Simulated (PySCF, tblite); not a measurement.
**C₄H₁₂GeS: geometry, infrared bands and NMR shifts**

Wanted: the infrared bands and NMR shifts of C₄H₁₂GeS (`CCSC[CH2][GeH3]`), by calculation.

Programs: tblite 0.8.0 and PySCF 2.14.0, with density-fitted response routines of our own. Each step states its level of theory. These are calculated values for one molecule in the gas phase, unless marked as measured. Atoms are numbered from 0 throughout.

## Step 1: Starting geometry

18 atoms, charge 0, multiplicity 1; geometry from: force field or distance geometry start.

Bonds of the start (Å): C0–C1 1.52, C1–S2 1.82, S2–C3 1.78, C3–C4 1.49, C4–Ge5 1.93, C0–H6 1.12, C0–H7 1.11, C0–H8 1.11, C1–H9 1.10, C1–H10 1.13, C3–H11 1.10, C3–H12 1.13, C4–H13 1.12, C4–H14 1.11, Ge5–H15 1.57, Ge5–H16 1.55, Ge5–H17 1.55.

## Step 2: Relaxing the molecule with GFN2-xTB

The job: settings as JSON, then the geometry in Å.

```
{"job": {"kind": "relax", "xc": "GFN2-xTB", "basis": "xTB"}, "charge": 0, "multiplicity": 1}
C     -2.663300     0.834100     0.054300
C     -2.220500    -0.396800    -0.714900
S     -0.472700    -0.112800    -1.154500
C      0.536800    -0.964200     0.040700
C      2.009800    -0.815000    -0.163800
Ge     2.561900     0.965600    -0.667600
H     -3.757100     0.789500     0.272700
H     -2.106800     0.833100     1.013700
H     -2.376600     1.745400    -0.502800
H     -2.854100    -0.587600    -1.598100
H     -2.327200    -1.306300    -0.055100
H      0.188100    -0.704800     1.055900
H      0.302300    -2.060000    -0.060000
H      2.305000    -1.519200    -0.989400
H      2.613100    -1.119700     0.714200
H      4.043900     1.191300    -0.209400
H      2.567000     1.159400    -2.210200
H      1.641500     2.074400    -0.102100
```

The run is started by

```sh
$ OMP_NUM_THREADS=1 python probes_run.py task.json out
```

The driver reads the jobs from task.json and runs them one after another.

The log of the run:

```text
step      E/eV     max force
  0    -539.22191    2.664
  1    -539.43868    0.856
  2    -539.51109    0.647
  3    -539.54895    0.460
  4    -539.57851    0.560
  5    -539.60481    0.518
  6    -539.62698    0.392
  7    -539.64110    0.355
  8    -539.65124    0.249
  9    -539.65819    0.198
 10    -539.66422    0.174
 11    -539.66960    0.199
 12    -539.67389    0.160
 13    -539.67749    0.148
 14    -539.68075    0.157
 15    -539.68379    0.151
 16    -539.68637    0.121
 17    -539.68861    0.116
 18    -539.69106    0.129
 19    -539.69389    0.136
 20    -539.69672    0.138
 21    -539.69936    0.131
 22    -539.70210    0.149
 23    -539.70542    0.162
 24    -539.70933    0.170
 25    -539.71305    0.156
 26    -539.71608    0.129
 27    -539.71880    0.157
 28    -539.72163    0.161
 29    -539.72411    0.123
 30    -539.72592    0.093
 31    -539.72736    0.114
 32    -539.72891    0.141
 33    -539.73049    0.127
 34    -539.73168    0.079
 35    -539.73248    0.056
 36    -539.73317    0.078
 37    -539.73393    0.083
 38    -539.73475    0.069
 39    -539.73555    0.063
 40    -539.73637    0.080
 41    -539.73729    0.089
 42    -539.73825    0.079
 43    -539.73911    0.064
 44    -539.73982    0.059
 45    -539.74045    0.070
 46    -539.74097    0.055
 47    -539.74133    0.037
 48    -539.74159    0.039
 49    -539.74184    0.041
 50    -539.74207    0.043
 51    -539.74227    0.027
 52    -539.74241    0.032
 53    -539.74251    0.031
 54    -539.74262    0.025
 55    -539.74273    0.023
 56    -539.74284    0.040
 57    -539.74299    0.056
 58    -539.74323    0.070
 59    -539.74359    0.062
 60    -539.74396    0.038
 61    -539.74426    0.043
 62    -539.74453    0.050
 63    -539.74487    0.063
 64    -539.74531    0.056
 65    -539.74573    0.043
 66    -539.74600    0.045
 67    -539.74619    0.041
 68    -539.74639    0.047
 69    -539.74659    0.036
 70    -539.74674    0.027
 71    -539.74682    0.023
 72    -539.74689    0.020
 73    -539.74700    0.034
 74    -539.74713    0.046
 75    -539.74727    0.041
 76    -539.74739    0.023
 77    -539.74749    0.031
 78    -539.74763    0.032
 79    -539.74781    0.036
 80    -539.74802    0.037
 81    -539.74824    0.037
 82    -539.74849    0.043
 83    -539.74883    0.054
 84    -539.74928    0.064
 85    -539.74973    0.051
 86    -539.75003    0.028
 87    -539.75018    0.028
 88    -539.75029    0.026
 89    -539.75041    0.021
 90    -539.75058    0.034
 91    -539.75078    0.038
 92    -539.75098    0.035
 93    -539.75114    0.030
 94    -539.75128    0.032
 95    -539.75144    0.033
 96    -539.75179    0.051
 97    -539.75216    0.055
 98    -539.75245    0.039
 99    -539.75271    0.040
100    -539.75299    0.040
101    -539.75331    0.042
102    -539.75364    0.045
103    -539.75392    0.039
104    -539.75419    0.040
105    -539.75452    0.040
106    -539.75497    0.061
107    -539.75549    0.056
108    -539.75594    0.074
109    -539.75644    0.057
110    -539.75697    0.053
111    -539.75783    0.057
112    -539.75846    0.066
113    -539.75926    0.064
114    -539.75987    0.057
115    -539.76036    0.045
116    -539.76072    0.056
117    -539.76110    0.048
118    -539.76140    0.037
119    -539.76154    0.026
120    -539.76160    0.024
121    -539.76167    0.018
122    -539.76173    0.016
123    -539.76177    0.019
124    -539.76181    0.020
125    -539.76186    0.019
126    -539.76191    0.017
127    -539.76200    0.020
128    -539.76210    0.025
129    -539.76219    0.021
130    -539.76226    0.022
131    -539.76234    0.021
132    -539.76244    0.021
133    -539.76257    0.031
134    -539.76270    0.031
135    -539.76281    0.029
136    -539.76292    0.035
137    -539.76305    0.038
138    -539.76322    0.036
139    -539.76339    0.031
140    -539.76353    0.029
141    -539.76366    0.028
142    -539.76378    0.027
143    -539.76387    0.023
144    -539.76391    0.010
```

Along the way: (not every step is listed)

```tsv
step	energy from step 0 (eV)	largest force (eV/Å)
0	0.0000	2.6641
1	-0.2168	0.8564
2	-0.2892	0.6475
3	-0.3270	0.4603
4	-0.3566	0.5602
5	-0.3829	0.5180
6	-0.4051	0.3921
7	-0.4192	0.3553
8	-0.4293	0.2486
21	-0.4774	0.1313
34	-0.5098	0.0793
47	-0.5194	0.0371
60	-0.5221	0.0377
73	-0.5251	0.0345
86	-0.5281	0.0281
99	-0.5308	0.0402
112	-0.5366	0.0660
125	-0.5399	0.0190
138	-0.5413	0.0357
139	-0.5415	0.0310
140	-0.5416	0.0292
141	-0.5417	0.0284
142	-0.5419	0.0268
143	-0.5420	0.0227
144	-0.5420	0.0099
```

Close pairs (by a distance rule), those that changed most:

```tsv
bond	before (Å)	after (Å)	change (Å)
Ge5–H15	1.568	1.500	-0.068
Ge5–H16	1.555	1.488	-0.067
Ge5–H17	1.548	1.495	-0.053
C4–Ge5	1.931	1.980	+0.049
S2–C3	1.781	1.825	+0.044
C1–H10	1.129	1.090	-0.039
C4–H13	1.125	1.091	-0.033
C3–H12	1.125	1.092	-0.033
```

The next job starts from the end point, and lists it.

## Step 3: Vibrational analysis with GFN2-xTB

The job: settings as JSON, then the geometry in Å.

```
{"job": {"kind": "ir", "xc": "GFN2-xTB", "basis": "xTB"}, "charge": 0, "multiplicity": 1}
C     -2.126887     0.945104     0.006027
C     -2.082883    -0.374924    -0.738787
S     -0.443443    -0.726177    -1.461871
C      0.478969    -1.281803     0.012076
C      1.929931    -0.867272    -0.120584
Ge     2.077888     1.045137    -0.611772
H     -3.132665     1.126455     0.380675
H     -1.442366     0.942009     0.852896
H     -1.846479     1.759595    -0.658129
H     -2.763054    -0.360805    -1.589805
H     -2.338750    -1.215820    -0.093897
H      0.020728    -0.800442     0.875259
H      0.365090    -2.364364     0.100791
H      2.414585    -1.466343    -0.893150
H      2.452737    -1.068996     0.817115
H      3.432950     1.551412    -0.215688
H      1.919372     1.296429    -2.069637
H      1.075516     1.867121     0.132062
```

The log of the run:

```text
mode    cm-1     km/mol
  1      41.5      1.05
  2      70.5      2.83
  3     110.1      4.66
  4     144.9      1.79
  5     177.7      0.76
  6     204.3      0.58
  7     242.8      0.30
  8     307.5      3.67
  9     358.6      3.42
 10     471.2     39.59
 11     511.4     63.30
 12     590.3     56.39
 13     675.2     15.78
 14     687.2     24.04
 15     772.8    157.86
 16     780.7    247.80
 17     797.1     19.79
 18     858.8    112.13
 19     869.6    106.83
 20     901.7      0.80
 21    1013.6      7.08
 22    1025.6      1.34
 23    1050.8      0.27
 24    1076.4      4.25
 25    1079.9     11.43
 26    1152.1     13.91
 27    1226.1      2.56
 28    1253.6     17.24
 29    1257.7     11.12
 30    1262.3      6.11
 31    1405.5      4.73
 32    1445.8      1.54
 33    1449.8      1.65
 34    1461.2      0.30
 35    1489.4      5.61
 36    1492.4      4.21
 37    1987.0    197.38
 38    2063.2    496.10
 39    2112.1    366.98
 40    2946.3     42.37
 41    2950.4     32.65
 42    2971.8     22.39
 43    2979.2     13.65
 44    2984.5     22.00
 45    3000.9      3.27
 46    3018.8     44.85
 47    3024.6     25.76
 48    3040.0     17.50
```

Which atoms move in the most intense modes:

```tsv
cm⁻¹	km/mol	atoms
511	63.3	H15 33 %, H17 18 %, C4 15 %, H16 11 %
773	157.9	H16 19 %, H17 12 %, H15 11 %
781	247.8	H17 26 %, H15 21 %, H16 13 %, H14 10 %
859	112.1	H17 43 %, H16 36 %, H15 17 %
870	106.8	H15 44 %, H16 24 %, H17 15 %
1987	197.4	H15 60 %, H17 28 %, H16 11 %
2063	496.1	H17 58 %, H15 36 %
2112	367.0	H16 84 %, H17 12 %
```

## Step 4: Nuclear shieldings: PBE0/pcSseg-1

The job, as its differences from that of step 3:

```diff
@@ -1,2 +1,2 @@
-{"job": {"kind": "ir", "xc": "GFN2-xTB", "basis": "xTB"}, "charge": 0, "multiplicity": 1}
+{"job": {"kind": "nmr", "xc": "PBE0", "basis": "pcSseg-1"}, "charge": 0, "multiplicity": 1}
 C     -2.126887     0.945104     0.006027
```

With the program's defaults for keys left out, this is: GIAO PBE0/pcSseg-1 NMR shielding, non-relativistic, gas phase.

The log of the run:

```text
coarse grid: 64120 points
cycle   1  E = -2633.9042298727  dE = -3.220e-01  |g| = 8.801e-01  |ddm| = 3.757e+00
cycle   2  E = -2633.8907644205  dE =  1.347e-02  |g| = 8.643e-01  |ddm| = 9.130e-01
cycle   3  E = -2633.9670490511  dE = -7.628e-02  |g| = 8.679e-02  |ddm| = 5.303e-01
cycle   4  E = -2633.9681223247  dE = -1.073e-03  |g| = 3.422e-02  |ddm| = 1.061e-01
cycle   5  E = -2633.9684346295  dE = -3.123e-04  |g| = 5.384e-03  |ddm| = 4.037e-02
cycle   6  E = -2633.9684409158  dE = -6.286e-06  |g| = 1.836e-03  |ddm| = 6.822e-03
final grid: 134080 points
cycle   7  E = -2633.9685400320  dE =  4.437e-07  |g| = 2.351e-03  |ddm| = 4.837e-03
cycle   8  E = -2633.9685387568  dE =  1.275e-06  |g| = 3.243e-03  |ddm| = 5.440e-03
cycle   9  E = -2633.9685414213  dE = -2.665e-06  |g| = 2.112e-04  |ddm| = 3.136e-03
cycle  10  E = -2633.9685414333  dE = -1.199e-08  |g| = 2.692e-05  |ddm| = 2.540e-04
cycle  11  E = -2633.9685414334  dE = -1.351e-10  |g| = 4.970e-06  |ddm| = 2.503e-05
converged SCF energy = -2633.9685414334

GIAO shielding tensors (ppm)
atom      isotropic    diamagn.    paramagn.     s11        s22        s33       span
  0 C      169.531     248.246     -78.715    148.561    176.455    183.577     35.016
  1 C      153.682     250.651     -96.969    139.956    148.223    172.866     32.910
  2 S      499.651    1058.544    -558.893    371.428    435.398    692.129    320.701
  3 C      150.952     251.659    -100.707    125.068    162.571    165.217     40.150
  4 C      174.178     250.778     -76.600    151.949    176.928    193.656     41.707
  5 Ge    1570.432    2755.075   -1184.643   1488.255   1558.182   1664.858    176.603
  6 H       30.440      28.276       2.164     25.133     27.363     38.824     13.691
  7 H       30.217      31.397      -1.180     25.758     31.126     33.767      8.010
  8 H       30.520      30.180       0.340     26.453     29.454     35.652      9.199
  9 H       29.359      30.015      -0.656     22.897     27.884     37.295     14.398
 10 H       29.394      31.000      -1.605     23.498     28.484     36.199     12.701
 11 H       29.580      33.425      -3.845     25.194     29.895     33.651      8.457
 12 H       28.301      31.010      -2.709     21.835     27.415     35.653     13.818
 13 H       30.294      30.185       0.109     25.405     28.269     37.209     11.804
 14 H       30.279      30.111       0.169     24.016     28.003     38.820     14.804
 15 H       28.298      28.741      -0.443     21.556     22.193     41.147     19.591
 16 H       27.685      29.477      -1.793     20.187     24.179     38.688     18.501
 17 H       28.336      29.574      -1.237     20.932     25.329     38.748     17.816
```

Run time: 55 s. Hardware: 1 thread of Arm Neoverse N1, shared host; peak memory 1 GiB.

The references, computed at this level on geometries of the same kind, shield at (ppm): ¹H TMS 31.72, ¹³C TMS 186.9, ³³S CS2 504, ⁷³Ge GeMe4 1331. Their shielding less the atom's gives the shift. The references are single molecules in the gas phase. Atoms listed in one row are averaged.

```tsv
atoms	environment	σ (ppm)	δ (ppm)
C3	sp3 CH2 bonded to S	151.0	36.0
C1	sp3 CH2 bonded to S	153.7	33.2
C0	methyl carbon	169.5	17.4
C4	sp3 CH2 bonded to Ge	174.2	12.7
H15, H16, H17	hydrogen on a germanium bonded to C	28.11	3.61
H11, H12	hydrogen on an sp3 CH2 bonded to S	28.94	2.78
H9, H10	hydrogen on an sp3 CH2 bonded to S	29.38	2.34
H13, H14	hydrogen on an sp3 CH2 bonded to Ge	30.29	1.43
H6, H7, H8	hydrogen on a methyl carbon	30.39	1.32
S2	sulfide sulfur	500	4
Ge5	germanium bonded to C, 3 H	1570	-239
```

The run also stored atomic charges by several schemes (e):

```tsv
atoms	Mulliken	IAO	Hirshfeld	ESP fit
C0	-0.26	-0.42	-0.12	-0.10
C1	-0.37	-0.33	-0.07	0.06
S2	-0.05	0.06	0.02	-0.31
C3	-0.30	-0.32	-0.07	0.03
C4	-0.48	-0.50	-0.15	-0.23
Ge5	0.22	0.47	0.27	0.34
```

Mayer bond orders: C0–C1 1.03, C1–S2 1.00, S2–C3 0.98, C3–C4 1.02, C4–Ge5 0.92.

## Step 5: Summary of results

| quantity | value |
| --- | --- |
| strongest single infrared mode (GFN2-xTB) | 2063 cm⁻¹, 496 km/mol |
| zero-point energy (GFN2-xTB) | 89.8 kcal/mol |
| ¹³C shifts against TMS (PBE0/pcSseg-1) | 36.0, 33.2, 17.4, 12.7 ppm |
| ¹H shifts against TMS (PBE0/pcSseg-1, means over atoms taken as alike) | 3.61, 2.78, 2.34, 1.43, 1.32 ppm |
| ³³S shifts against CS2 (PBE0/pcSseg-1) | 4 ppm |
| ⁷³Ge shifts against GeMe4 (PBE0/pcSseg-1) | -239 ppm |

What this shows: Over 144 steps the energy fell by 0.542 eV; of the close pairs, Ge5–H15 changed most, 1.568 to 1.500 Å. All 48 modes are real, so the xTB geometry is a minimum. The strongest single mode, at 2063 cm⁻¹, moves mainly H17 and H15. Unscaled tight-binding wavenumbers are off by several per cent, some by more. Its intensities can rank the bands wrongly. At PBE0/pcSseg-1: Shielding is most anisotropic at S2 (span 321 ppm, paramagnetic term -559 ppm). Spin-orbit coupling is left out, which matters for shieldings and couplings at and beside the heavy atoms.
